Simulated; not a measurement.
# Al3InN4: a trial structure relaxed

The task: take a trial cell of Al3InN4 to zero force and stress.

Computed with an electronic-structure code (DFT PBE, scalar-relativistic, plane waves, PAW, unless a step's input says otherwise).

**1. The system as given**

It takes space group P4/mmm (No. 123, tetragonal). The conventional cell has a = 3.424 Å, b = 3.424 Å, c = 9.684 Å, α = 90.00°, β = 90.00°, γ = 90.00°. Al (site symmetry 4mm) is surrounded by 6 N at 2.42 Å. Around Al (site symmetry 4/mmm) lie 6 N at 2.42 Å. In (site symmetry 4/mmm) is surrounded by 6 N at 2.42 Å. N (site symmetry 4mm) is surrounded by 5 Al at 2.42 Å and 1 In at 2.42 Å. N (site symmetry 4/mmm) has 6 Al at 2.42 Å as nearest neighbours. Around N (site symmetry 4/mmm) lie 4 In at 2.42 Å and 2 Al at 2.42 Å.

Structure file:

```
CELL_PARAMETERS angstrom
3.42367 0.00000 0.00000
0.00000 3.42367 0.00000
0.00000 0.00000 9.68360
ATOMIC_POSITIONS crystal
Al 0.50000 0.50000 0.25000
Al 0.00000 0.00000 0.50000
Al 0.50000 0.50000 0.75000
In 0.00000 0.00000 0.00000
N 0.00000 0.00000 0.25000
N 0.50000 0.50000 0.50000
N 0.00000 0.00000 0.75000
N 0.50000 0.50000 0.00000
```

The start is an ordering of an alloy on its end members' structure types: elements ordered on the sites of the AlN type, Al/In on Al (P4/mmm, No. 123).

**2. The guess as it stands, on a coarse mesh**

The input, input.yaml:

```yaml
crystal:
  lattice:
    - [3.42366923, 0.0, 0.0]
    - [0.0, 3.42366923, 0.0]
    - [0.0, 0.0, 9.68359892]
  atoms:
    - { symbol: Al, position: [0.5, 0.5, 0.25] }
    - { symbol: Al, position: [0.0, 0.0, 0.5] }
    - { symbol: Al, position: [0.5, 0.5, 0.75] }
    - { symbol: In, position: [0.0, 0.0, 0.0] }
    - { symbol: "N", position: [0.0, 0.0, 0.25] }
    - { symbol: "N", position: [0.5, 0.5, 0.5] }
    - { symbol: "N", position: [0.0, 0.0, 0.75] }
    - { symbol: "N", position: [0.5, 0.5, 0.0] }
basis:
  ecutwfc: 420
kpoints:
  mp_grid: { grid: [6, 6, 2] }
hamiltonian:
  xc: pbe
scf:
  occupations: { method: gaussian, width: 0.1 }
  lower_state_search: "off"
output:
  forces: true
  stress: true
  eigenvalues: true
```

Launch:

```sh
> dft run input.yaml --threads 1 --pin off --max-ram 2560MiB --backend cpu --events-out ev --progress --plain --runs-dir out
```

What it wrote (excerpt; [...] marks lines left out):

```text
[...]
SCF converged after 6 iterations
Free energy (F): -8745.406508 eV
[...]
E sigma→0 (E₀):  -8745.404949 eV
Entropy (-TS):   -0.003118 eV (-0.390 meV/atom)
Fermi energy:    6.653517 eV
[...]
--- Forces (eV/Å), atoms counted from 1 ---
  atom   1  Al     0.00000000     0.00000000     0.36085099
  atom   2  Al     0.00000000    -0.00000000     0.00000000
  atom   3  Al     0.00000000     0.00000000    -0.36085099
  atom   4  In     0.00000000     0.00000000     0.00000000
  atom   5  N      0.00000000     0.00000000     0.85081473
  atom   6  N      0.00000000     0.00000000     0.00000000
  atom   7  N      0.00000000     0.00000000    -0.85081473
  atom   8  N      0.00000000     0.00000000     0.00000000
[...]
--- Stress (GPa, compression-positive) ---
      -35.387561       0.000000       0.000000
        0.000000     -35.387561       0.000000
        0.000000       0.000000     -35.430119
  P = ⅓ Tr σ = -35.4017 GPa (-354.017 kbar)
--- Band table (eV; the first three rows and the last of 20) ---
  k-point 0: bands = ["-7.7182", "-7.3803", "-7.0238", "-6.7817", "-6.7817", "-6.7427", "-6.4951", "-6.2731", "-4.8570", "1.9964", "3.0579", "3.1844", "4.7255", "4.7255", "5.4555", "5.4555", "5.5432", "5.5432", "6.1939", "6.3617", "6.3700", "6.3700", "6.9237", "9.2904", "9.5222", [...]
[...]
```

Wall time 4.2 s (1 thread of Intel Xeon Platinum 8259CL at 2.50GHz (Skylake/Cascade Lake), shared host); peak memory 0.42 GiB.

Read-out: pressure -35.4 GPa, largest force 0.85 eV/Å, gap on this mesh none (metal). A guess like this is first relaxed loosely on the coarse mesh.

**3. Spin check on a coarse mesh**

Changes to input.yaml since step 2:

```diff
@@ -10,6 +10,6 @@
     - { symbol: In, position: [0.0, 0.0, 0.0] }
-    - { symbol: "N", position: [0.0, 0.0, 0.25] }
-    - { symbol: "N", position: [0.5, 0.5, 0.5] }
-    - { symbol: "N", position: [0.0, 0.0, 0.75] }
-    - { symbol: "N", position: [0.5, 0.5, 0.0] }
+    - { symbol: "N", position: [0.0, 0.0, 0.25], spin: 1.0 }
+    - { symbol: "N", position: [0.5, 0.5, 0.5], spin: 1.0 }
+    - { symbol: "N", position: [0.0, 0.0, 0.75], spin: 1.0 }
+    - { symbol: "N", position: [0.5, 0.5, 0.0], spin: 1.0 }
 basis:
@@ -27 +27,4 @@
   eigenvalues: true
+  populations: true
+magnetization:
+  spin_polarized: true
```

Launch:

```sh
> dft run input.yaml --threads 1 --pin off --max-ram 2560MiB --backend cpu --events-out ev --progress --plain --runs-dir out
```

What it wrote (excerpt; [...] marks lines left out):

```text
[...]
SCF converged after 19 iterations
Magnetization: -0.0000 μB (21.0000 up, 21.0000 down)
Absolute magnetization: 0.0000 μB (∫|ρ↑−ρ↓|, with the PAW one-centre terms)
Spin contamination: 0.0000 ħ² per cell (⟨S²⟩ above its minimum at these occupations)
[...]
Free energy (F): -8745.406508 eV
[...]
E sigma→0 (E₀):  -8745.404949 eV
Entropy (-TS):   -0.003118 eV (-0.390 meV/atom)
Fermi energy:    6.653549 eV
[...]
--- Forces (eV/Å), atoms counted from 1 ---
  atom   1  Al     0.00000000     0.00000000     0.36085722
  atom   2  Al    -0.00000000     0.00000000     0.00000000
  atom   3  Al     0.00000000     0.00000000    -0.36085722
  atom   4  In     0.00000000     0.00000000     0.00000000
  atom   5  N     -0.00000000     0.00000000     0.85082223
  atom   6  N      0.00000000     0.00000000     0.00000000
  atom   7  N      0.00000000     0.00000000    -0.85082223
  atom   8  N      0.00000000     0.00000000     0.00000000
[...]
--- Stress (GPa, compression-positive) ---
      -35.387500       0.000000       0.000000
        0.000000     -35.387500       0.000000
        0.000000       0.000000     -35.430061
  P = ⅓ Tr σ = -35.4017 GPa (-354.017 kbar)
--- Band table (eV; the first three rows and the last of 40) ---
[...]
--- Löwdin populations: 8 sites ---
  site symbol       q [e]    m [muB]
     0     Al      2.1113    -0.0000
     1     Al      2.1222    -0.0000
     2     Al      2.1113    -0.0000
     3     In     12.1407     0.0000
     4      N      5.8236     0.0000
     5      N      5.8237     0.0000
     6      N      5.8236     0.0000
     7      N      5.8222    -0.0000
  spilling = 0.005275 (of n_electrons = 42.000000)
```

It took 24 s on 1 thread of Intel Xeon Platinum 8259CL at 2.50GHz (Skylake/Cascade Lake), shared host; peak memory 0.48 GiB.

By site:

```csv
atom,Löwdin electrons
Al1,2.11
Al2,2.12
Al3,2.11
In4,12.14
N5,5.82
N6,5.82
N7,5.82
N8,5.82
```

The Löwdin counts miss 0.22 of the 42 electrons, which the atomic orbitals do not span, so they are no charges.

The same cell is solved with trial moments on N. The largest site moment that stays is 0.00 μB and the cell's total 0.00 μB. The workflow keeps spin only above 0.25 μB on a site, so the next run goes without spin.

(Continued in part 2 of 2.)
